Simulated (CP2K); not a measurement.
# BGeH5SO2 (SMILES O[B](O)[GeH2][SH]) at PM6

What is the vertical ionisation energy of BGeH5SO2 at PM6? 

The calculation is run with CP2K 2026.2.

3 further runs of the same task are left out: 1 that didn't finish, 2 set aside as unsound or not needed.

**1. The structure to begin with**

The species is BGeH5SO2 (10 atoms), meant as a singlet with charge 0. As SMILES, `O[B](O)[GeH2][SH]`. The shape comes from GFN2-xTB, which is rough for such elements, and wasn't checked as a minimum. This is one conformer, not always the lowest.

Bond lengths: O1–B2 1.344 Å, B2–O3 1.339 Å, B2–Ge4 2.032 Å, Ge4–S5 2.224 Å, O1–H6 0.961 Å, O3–H7 0.961 Å, Ge4–H8 1.518 Å, Ge4–H9 1.506 Å, S5–H10 1.326 Å. Some angles: O1–B2–O3 126.1°, O1–B2–Ge4 116.4°, O3–B2–Ge4 117.5°, B2–Ge4–S5 111.0°, B2–O1–H6 119.8°, B2–O3–H7 119.7°, B2–Ge4–H8 116.7°, B2–Ge4–H9 116.8°, S5–Ge4–H8 105.3°, S5–Ge4–H9 102.4°.

**2. Energy and gradient at PM6**

Contents of gas.inp:

```
&GLOBAL
    PROJECT gas
    RUN_TYPE ENERGY_FORCE
    PRINT_LEVEL MEDIUM
&END
&FORCE_EVAL
    METHOD Quickstep
    &DFT
        ! Quickstep
        &QS
            METHOD PM6
            EPS_DEFAULT 1.0E-10
            &SE
                &COULOMB
                    CUTOFF [angstrom] 50
                    RC_RANGE [angstrom] 0
                &END
                &EXCHANGE
                    CUTOFF [angstrom] 50
                    RC_RANGE [angstrom] 0
                &END
            &END
        &END
        ! no periodic images
        &POISSON
            PERIODIC NONE
            POISSON_SOLVER ANALYTIC
        &END
        &SCF
            SCF_GUESS ATOMIC
            EPS_SCF 1.0E-06
            MAX_SCF 150
            ADDED_MOS 2
            &DIAGONALIZATION
                ALGORITHM STANDARD
            &END
            &MIXING
                METHOD DIRECT_P_MIXING
                ALPHA 0.4
            &END
        &END
        &PRINT
            &MOMENTS
                PERIODIC F
                REFERENCE COM
                MAX_MOMENT 1
            &END
            &MO ON
                ENERGIES T
                OCCUPATION_NUMBERS T
                NDIGITS 6
                &EACH
                    QS_SCF 0
                &END
                ADD_LAST NUMERIC
            &END
            &HIRSHFELD OFF
            &END
        &END
    &END
    &SUBSYS
        ! box in angstrom
        &CELL
            ABC 20.7 19.1 20.6
            PERIODIC NONE
        &END
        &COORD
            O      0.310590    -0.679990    -1.547400
            B      0.668330    -0.478190    -0.268210
            O      1.903860    -0.598470     0.234020
            Ge    -0.806190     0.108250     1.001440
            S     -1.598290     2.107110     0.434730
            H      0.971670    -0.946670    -2.191580
            H      2.630090    -0.850600    -0.342060
            H     -2.024310    -0.793050     1.094770
            H     -0.421410     0.309260     2.443800
            H     -1.634330     1.822370    -0.859510
        &END
        &TOPOLOGY
            &CENTER_COORDINATES
            &END
        &END
    &END
    &PRINT
        &FORCES ON
        &END
    &END
&END
```

Started as:

```
$ OMP_NUM_THREADS=1 cp2k.psmp -i gas.inp -o gas.out
```

Standard output:

```text
CP2K| version string:                                       CP2K version 2026.2
[...]
 GLOBAL| Method name                                                        CP2K
[...]
 GLOBAL| Run type                                                   ENERGY_FORCE
[...]
                             - Atoms:                                         10
[...]
                             - Spherical basis functions:                     30
[...]
 Number of electrons:                                                         30
[...]
     1 P_Mix/Diag. 0.40E+00    0.0     0.90587518       -29.3069160926 -2.93E+01
[...]
    24 DIIS/Diag.  0.11E-06    0.0     0.00000052       -35.4764881437 -1.71E-12
  *** SCF run converged in    24 steps ***
  Core-core repulsion energy [eV]:                           1846.15229263280457
  Core Hamiltonian energy [eV]:                             -1570.92801860250665
  Two-electron integral energy [eV]:                        -2481.17722157993830
  Electronic energy [eV]:                                   -2811.51662939247535
  Total energy [eV]:                                         -965.36433675967112
  Atomic reference energy [eV]:                               957.54872715424187
  Heat of formation [kcal/mol]:                              -180.23225342121859
[...]
 SE_DIPOLE| Moment [Debye]         -2.71629096       2.94038192       1.99012216
 SE_DIPOLE| Derivative [a.u.]       0.00000000       0.00000000       0.00000000
 ENERGY| Total FORCE_EVAL ( QS ) energy [hartree]            -35.476488143658976
 FORCES| Atomic forces [hartree/bohr]
 FORCES|   Atom     x               y               z               |f|
 FORCES|      1  8.19971571E-03 -6.89262547E-03 -2.26051418E-02   2.50147169E-02
 FORCES|      2 -1.15250664E-01  4.67265184E-02  9.65025476E-02   1.57412911E-01
 FORCES|      3  2.48810711E-02 -6.60996716E-03 -4.51922142E-03   2.61377644E-02
 FORCES|      4  8.03412757E-02 -3.74331570E-02 -6.44759703E-02   1.09604346E-01
 FORCES|      5  2.12055378E-03  2.61247958E-03  7.54971004E-03   8.26558646E-03
 FORCES|      6 -4.36805291E-03  6.88082163E-04 -1.74836268E-03   4.75500950E-03
 FORCES|      7  1.50400636E-03  7.10788419E-04  4.71121678E-03   4.99628050E-03
 FORCES|      8 -2.61846551E-03 -5.15457778E-03 -5.83904927E-03   8.21708769E-03
 FORCES|      9  8.80821660E-03  1.76702927E-03  7.67196311E-03   1.18138093E-02
 FORCES|     10 -3.61765731E-03  3.58542952E-03 -1.72476920E-02   1.79840382E-02
 FORCES| Sum    -7.63278329E-17  2.70616862E-16  4.16333634E-17
 FORCES| Total atomic force                                       2.84240675E-16
[...]
```

Wall time 0.43 s (1 thread of Arm Neoverse N1, shared host); peak memory 0.14 GiB.

**3. The doublet cation at the same level**

Contents of mol.inp:

```
&GLOBAL
  PROJECT_NAME mol
  RUN_TYPE ENERGY_FORCE
  PRINT_LEVEL MEDIUM
&END
&FORCE_EVAL
  METHOD Quickstep
  &DFT
    CHARGE 1
    MULTIPLICITY 2
    UKS T
    &QS
      METHOD PM6
      EPS_DEFAULT 1.0E-10
      &SE
        &COULOMB
          CUTOFF [angstrom] 50
          RC_RANGE [angstrom] 0
        &END
        &EXCHANGE
          CUTOFF [angstrom] 50
          RC_RANGE [angstrom] 0
        &END
      &END
    &END
    &POISSON
      PERIODIC NONE
      POISSON_SOLVER ANALYTIC
    &END
    &SCF
      SCF_GUESS ATOMIC
      EPS_SCF 1.0E-06
      MAX_SCF 80
      ADDED_MOS 4
      &DIAGONALIZATION
        ALGORITHM STANDARD
      &END
      &MIXING
        METHOD DIRECT_P_MIXING
        ALPHA 0.4
      &END
    &END
    &PRINT
      &MOMENTS
        PERIODIC F
        REFERENCE COM
        MAX_MOMENT 1
      &END
      &MO ON
        ENERGIES T
        OCCUPATION_NUMBERS T
        NDIGITS 6
        &EACH
          QS_SCF 0
        &END
        ADD_LAST NUMERIC
      &END
      &HIRSHFELD OFF
      &END
    &END
  &END
  &SUBSYS
    &CELL
      ABC [angstrom] 20.7 19.1 20.6
      PERIODIC NONE
    &END
    &COORD
      O      0.310590    -0.679990    -1.547400
      B      0.668330    -0.478190    -0.268210
      O      1.903860    -0.598470     0.234020
      Ge    -0.806190     0.108250     1.001440
      S     -1.598290     2.107110     0.434730
      H      0.971670    -0.946670    -2.191580
      H      2.630090    -0.850600    -0.342060
      H     -2.024310    -0.793050     1.094770
      H     -0.421410     0.309260     2.443800
      H     -1.634330     1.822370    -0.859510
    &END
    &TOPOLOGY
      &CENTER_COORDINATES
      &END
    &END
  &END
  &PRINT
    &FORCES ON
    &END
  &END
&END
```

Started as:

```
$ OMP_NUM_THREADS=1 cp2k.psmp -i mol.inp > mol.out 2>&1
```

Standard output:

```text
CP2K| version string:                                       CP2K version 2026.2
[...]
 GLOBAL| Method name                                                        CP2K
[...]
 GLOBAL| Run type                                                   ENERGY_FORCE
[...]
                             - Atoms:                                         10
[...]
                             - Spherical basis functions:                     30
[...]
 Number of electrons:                                                         15
[...]
     1 P_Mix/Diag. 0.40E+00    0.0     0.46030901       -28.9135318710 -2.89E+01
[...]
    37 DIIS/Diag.  0.29E-06    0.0     0.00000025       -35.1615831298 -1.93E-12
  *** SCF run converged in    37 steps ***
  Core-core repulsion energy [eV]:                           1846.15229263280457
  Core Hamiltonian energy [eV]:                             -1537.49921070665300
  Two-electron integral energy [eV]:                        -2530.89683495158943
  Electronic energy [eV]:                                   -2802.94762818244817
  Total energy [eV]:                                         -956.79533554964314
  Atomic reference energy [eV]:                               957.54872715424187
  Heat of formation [kcal/mol]:                                17.37362451050942
[...]
 SE_DIPOLE| Moment [Debye]          1.08636855      -2.73828699       1.74388789
 SE_DIPOLE| Derivative [a.u.]       0.00000000       0.00000000       0.00000000
 ENERGY| Total FORCE_EVAL ( QS ) energy [hartree]            -35.161583129816961
 FORCES| Atomic forces [hartree/bohr]
 FORCES|   Atom     x               y               z               |f|
 FORCES|      1  2.08387235E-03 -5.33872672E-04 -1.22314980E-02   1.24192225E-02
 FORCES|      2 -9.73844377E-02  4.02843379E-02  8.38919647E-02   1.34701219E-01
 FORCES|      3  9.48702271E-03 -1.07083868E-03 -1.28464166E-03   9.63330678E-03
 FORCES|      4  8.60710449E-02 -4.36141881E-02 -5.94795628E-02   1.13350080E-01
 FORCES|      5 -2.12819798E-04  4.29536263E-03  1.51684096E-03   4.56028934E-03
 FORCES|      6 -2.23654797E-03 -1.96562829E-03 -5.06930477E-03   5.87908940E-03
 FORCES|      7  5.01732175E-03 -1.66414980E-03  3.28628668E-03   6.22435477E-03
 FORCES|      8 -6.31776113E-03 -5.42382752E-03 -5.82005122E-03   1.01589865E-02
 FORCES|      9  8.01885746E-03  2.94061444E-03  1.01102464E-02   1.32350433E-02
 FORCES|     10 -4.52655254E-03  6.75219011E-03 -1.49202803E-02   1.69910716E-02
 FORCES| Sum     1.04083409E-17 -1.21430643E-16  1.11022302E-16
 FORCES| Total atomic force                                       1.64862629E-16
[...]
```

Run time: 0.52 s. Hardware: 1 thread of Arm Neoverse N1, shared host; peak memory 0.14 GiB.

**4. Summary of results**

Level: PM6.

| quantity | value |
| --- | --- |
| singlet BGeH5SO2: total energy | -35.47649 Eh |
| singlet BGeH5SO2: dipole moment | 4.47 D |
| singlet BGeH5SO2: HOMO energy | -8.93 eV |
| singlet BGeH5SO2: LUMO energy | -0.61 eV |
| singlet BGeH5SO2: HOMO–LUMO gap | 8.32 eV |
| singlet BGeH5SO2: heat of formation at this unrelaxed shape | -180.2 kcal/mol |
| singlet BGeH5SO2: largest force on an atom | 8.094 eV/Å |
| doublet cation: total energy | -35.16158 Eh |
| doublet cation: HOMO energy (highest over α and β) | -14.91 eV |
| doublet cation: LUMO energy (lowest over α and β) | -8.17 eV |
| doublet cation: heat of formation at this unrelaxed shape | 17.4 kcal/mol |
| doublet cation: largest force on an atom | 6.927 eV/Å |
| vertical ionisation energy (to the doublet cation) | 8.569 eV |

**Reading.** Removing an electron at fixed nuclei costs 8.57 eV (198 kcal/mol). 
